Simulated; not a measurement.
# In: properties of a relaxed candidate, part 3 of 3

The task, for In: compute bands, density of states and charges, tighten the relaxation and test it by its phonons.

DFT PBE, scalar-relativistic, plane waves, PAW. Earlier steps stand in the parts before.

## (5) Linear response at Γ

Contents of input.yaml:

```yaml
crystal:
  lattice:
    - [6.3890012843, -2.9e-08, 0.0]
    - [-3.194500617, 5.5330374315, 0.0]
    - [0.0, 0.0, 3.174637979]
  atoms:
    - { symbol: In, position: [0.4878705677, 0.0, 0.0] }
    - { symbol: In, position: [0.0, 0.4878705677, 0.0] }
    - { symbol: In, position: [0.5121294323, 0.5121294323, 0.0] }
    - { symbol: In, position: [0.0, 0.0, 0.5] }
basis:
  ecutwfc: 420
kpoints:
  mp_grid: { grid: [12, 12, 14] }
hamiltonian:
  xc: pbe
scf:
  occupations: { method: fermi_dirac, width: 0.15 }
output:
  eigenvalues: true
phonons:
  method: dfpt
  eigenvectors: true
```

Run with:

```sh
dft run input.yaml --threads 1 --pin off --max-ram 3072MiB --backend cpu --events-out ev --progress --plain --runs-dir out
```

The program printed:

```text
Warning: RAYON_NUM_THREADS=1 ignored (pool sized by the plan → 1); use --threads N
band count auto-derived: 33 (N_el = 52.0; filled up to band 26; 32 by the electrons, moments and atoms)
zone centre: on kpoints.mp_grid the ground state, and the responses unless they are solved on pairs of k-points, stand on 344 of the mesh's 2016 k-points, reduced under 4 symmetry operations, with k and −k counted as one. Each operation leaves every solved displacement unchanged or reverses it
Engine: dft, x86_64-unknown-linux-gnu
Pseudopotentials: kind: paw
Pseudopotential: In, paw, valence charge 13, recommended cutoff 420 eV (normal), In.paw
Functional definition: PBE
  parameter kappa = 0.804
  parameter beta = 0.06672455060314922
  exchange = pbe_x(kappa = kappa, mu = beta*pi^2/3)
  correlation = pbe_c(beta = beta)
Crystal: 4 atoms, lattice volume = 112.225 Å³
Basis set: ecut = 420 eV, 2195 PW (Γ), exchange–correlation on 90×90×48 points (8 copies of the dense FFT grid, shifted against one another)
Bands: 33, of which v1, the nominal top of the filled ones, is band 26 counted from 1 (25 counted from 0)
Symmetry: 12 space group operations
k-points: 344 of 2016 (irreducible under 4 space group operations, time reversal used)
Non-local potential: In, projectors of the file, l = 0: 2, l = 1: 2, l = 2: 2, l = 3: 2
PAW form: soft (Blöchl's): semilocal exchange-correlation on the pseudo side does not see the compensation charge
PAW one-centre angular grid: In, 590 points (default); XC on 64 Gauss nodes
Initial density: superposition of atomic densities (neutral atoms: chi_scale 0, normalization atom), corrected by the library's trained network
Initial wavefunctions: pseudopotential atomic-orbital guess
Functional: x = pbe(κ = 0.804, μ = 0.2195149727645171), c = pbe(β = 0.06672455060314922)
SCF iter   1: F=—  HF=-22391.357098 eV  |F-HF|=—  |Δ(HF+E_count)|=         —  Δρ=1.33e-3  dr2=3.51e-3  ethr=1.77e-3  ⟨swp⟩=6.9  Hψ=47719  notcnv=0  defer=48
preconditioner: auto → Kerker (q_TF=auto, 2.400 Å⁻¹)  [metal: Δε(μ)=0.039 eV  Ē_g=15.276 eV  σ=0.150 eV  W_gap=0.06  n_scr=32 (ndim 8)  ℏωp=25.3 eV  f_vac=0.000  D(μ)=2.05/eV (n_scr^D=6)]
SCF iter   2: F=—  HF=-22391.352817 eV  |F-HF|=—  |Δ(HF+E_count)|=   4.28e-3  Δρ=6.91e-4  dr2=1.57e-3  ethr=6.75e-6  ⟨swp⟩=2.0  Hψ=22325  notcnv=0  defer=39
SCF iter   3: F=—  HF=-22391.352590 eV  |F-HF|=—  |Δ(HF+E_count)|=   2.28e-4  Δρ=4.28e-4  dr2=3.84e-4  ethr=3.03e-6  ⟨swp⟩=2.6  Hψ=20557  notcnv=0  defer=39
SCF iter   4: F=—  HF=-22391.352523 eV  |F-HF|=—  |Δ(HF+E_count)|=   6.66e-5  Δρ=2.22e-4  dr2=4.23e-5  ethr=7.39e-7  ⟨swp⟩=2.0  Hψ=12605  notcnv=0  defer=39
SCF iter   5: F=—  HF=-22391.352502 eV  |F-HF|=—  |Δ(HF+E_count)|=   2.11e-5  Δρ=2.40e-5  dr2=8.90e-7  ethr=8.14e-8  ⟨swp⟩=2.0  Hψ=20285  notcnv=0  defer=39
SCF iter   6: F=—  HF=-22391.352498 eV  |F-HF|=—  |Δ(HF+E_count)|=   4.27e-6  Δρ=1.82e-5  dr2=3.13e-7  ethr=1.71e-9  ⟨swp⟩=2.3  Hψ=17148  notcnv=0  defer=39
SCF iter   7: F=—  HF=-22391.352498 eV  |F-HF|=—  |Δ(HF+E_count)|=   8.50e-8  Δρ=3.53e-6  dr2=1.36e-8  ethr=6.02e-10  ⟨swp⟩=2.0  Hψ=19959  notcnv=0  defer=39
SCF iter   8: F=—  HF=-22391.352498 eV  |F-HF|=—  |Δ(HF+E_count)|=   1.90e-9  Δρ=6.01e-7  dr2=2.60e-10  ethr=2.62e-11  ⟨swp⟩=2.0  Hψ=20321  notcnv=0  defer=39
SCF iter   9: F=—  HF=-22391.352498 eV  |F-HF|=—  |Δ(HF+E_count)|=  4.73e-11  Δρ=2.84e-7  dr2=5.02e-11  ethr=1.00e-12  ⟨swp⟩=2.1  Hψ=18598  notcnv=0  defer=39
SCF iter  10: F=-22391.352498 eV  HF=-22391.352498 eV  |F-HF|=3.64e-12  |Δ(HF+E_count)|=  2.55e-11  Δρ=1.43e-8  dr2=2.95e-13  ethr=1.00e-12  ⟨swp⟩=5.8  Hψ=50866  notcnv=0
SCF 1 converged in 10 iterations: F = -22391.352498 eV  dr2 = 2.95e-13
DFPT response loops at Γ: preconditioner auto → Kerker (q_TF=auto, 2.400 Å⁻¹) (partly filled bands, converged f_vac=0.000); β = 1.00, the filter's whole step (`scf.mixing.beta` (0.50) is not read by the response loops under this deck's `scf.mixing.preconditioner`; to damp them name `kerker` or `kerker_dos`, under which they read `scf.mixing.beta`, and type it under 1.00, their step now; both keys bind the ground state too); Broyden in place of MSR1
Step cancelled. What follows is not a result of the run: it is the report of the last solve that finished, which converged after 10 SCF iterations.
Free energy (F): -22391.352498 eV
Harris-Foulkes:  -22391.352498 eV  (|F-HF|=3.64e-12)
Internal energy: -22391.200207 eV  (E = F + TS)
E sigma→0 (E₀):  -22391.276353 eV
Entropy (-TS):   -0.152290 eV (-38.073 meV/atom)
Fermi energy:    9.264904 eV
--- Per-component energies (eV) ---
  E_band       = -141.640201
  E_kinetic    = 963.533016
  E_local      = -4505.718607  (includes V_loc(G=0)·N_el)
  E_nonlocal   = 1464.028625
  E_hartree    = 1765.280525
  E_xc         = -862.975633
  E_vxc        = -398.523201  (∫ρ·V_xc dr)
  E_paw        = -16608.325587  (= ΣΔE_a)
  E_vpaw       = -1195.521185  (= ΣTr[D̂ρ^β])
  E_aug_tail   = 0.000103  (compensation charges beyond the density's cutoff)
  E_ewald      = -4607.022650
  E_smearing   = -0.152290  (= −TS)
  E_closure    = -0.000000  (closes the sum)
  Σ components = -22391.352498   (vs F -22391.352498, Δ=0.00e0)
--- Band table (eV; the first three rows and the last of 344) ---
  k-point 0: bands = ["-5.6110", "-5.5103", "-5.5103", "-5.4410", "-5.3837", "-5.3230", "-5.3230", "-5.2549", "-5.2549", "-5.2091", "-5.2035", "-5.2035", "-5.0713", "-5.0526", "-5.0526", "-5.0195", "-5.0195", "-5.0135", "-5.0135", "-4.9479", "0.1857", "4.9825", "5.0514", "5.0514", "6.1814", "6.2823", "6.2823", "14.8546", "14.8546", "15.0037", "15.2100", "18.1837", "18.1837"]
  k-point 1: bands = ["-5.5964", "-5.5006", "-5.5006", "-5.4281", "-5.3676", "-5.3083", "-5.3083", "-5.2520", "-5.2520", "-5.2210", "-5.2115", "-5.2115", "-5.0790", "-5.0618", "-5.0618", "-5.0236", "-5.0236", "-5.0203", "-5.0203", "-4.9474", "0.2661", "5.0493", "5.1228", "5.1228", "6.2628", "6.3757", "6.3757", "14.1817", "14.9115", "14.9115", "15.0956", "18.1642", "18.1642"]
  k-point 2: bands = ["-5.5599", "-5.4783", "-5.4783", "-5.3947", "-5.3156", "-5.2637", "-5.2637", "-5.2541", "-5.2437", "-5.2437", "-5.2329", "-5.2329", "-5.1005", "-5.0889", "-5.0889", "-5.0500", "-5.0500", "-5.0226", "-5.0226", "-4.9460", "0.5087", "5.2500", "5.3393", "5.3393", "6.5016", "6.6529", "6.6529", "12.4309", "15.0302", "15.0302", "15.3647", "16.7722", "16.7722"]
  k-point 343: bands = ["-5.4015", "-5.3936", "-5.3848", "-5.3726", "-5.3382", "-5.3283", "-5.3177", "-5.3057", "-5.2616", "-5.1976", "-5.1840", "-5.1819", "-5.1157", "-5.1076", "-5.0882", "-5.0680", "-5.0297", "-4.9704", "-4.9442", "-4.9153", "4.6162", "5.6950", "5.8076", "6.3713", "7.1558", "7.6269", "9.5126", "10.0652", "10.5255", "12.4817", "12.5968", "13.7082", "13.8601"]
End of that report.
Error: SIGTERM received: cancelled by the caller after 1 completed zone-centre DFPT responses
```

Run time: 6.2 min. Hardware: 1 thread of Intel Xeon Platinum 8259CL at 2.50GHz (Skylake/Cascade Lake), shared host.

It was stopped at the time limit.

## (6) What came out

This closing draws on all 3 parts.

```
                 quantity                 value
                      gap          none (metal)
states at the Fermi level  1.85 per eV per cell
            Bader charges   In -0.00 to +0.01 e
```

It comes out metallic. Of the projected weight within 0.25 eV of the Fermi level, the largest part is In 5p (76 %).
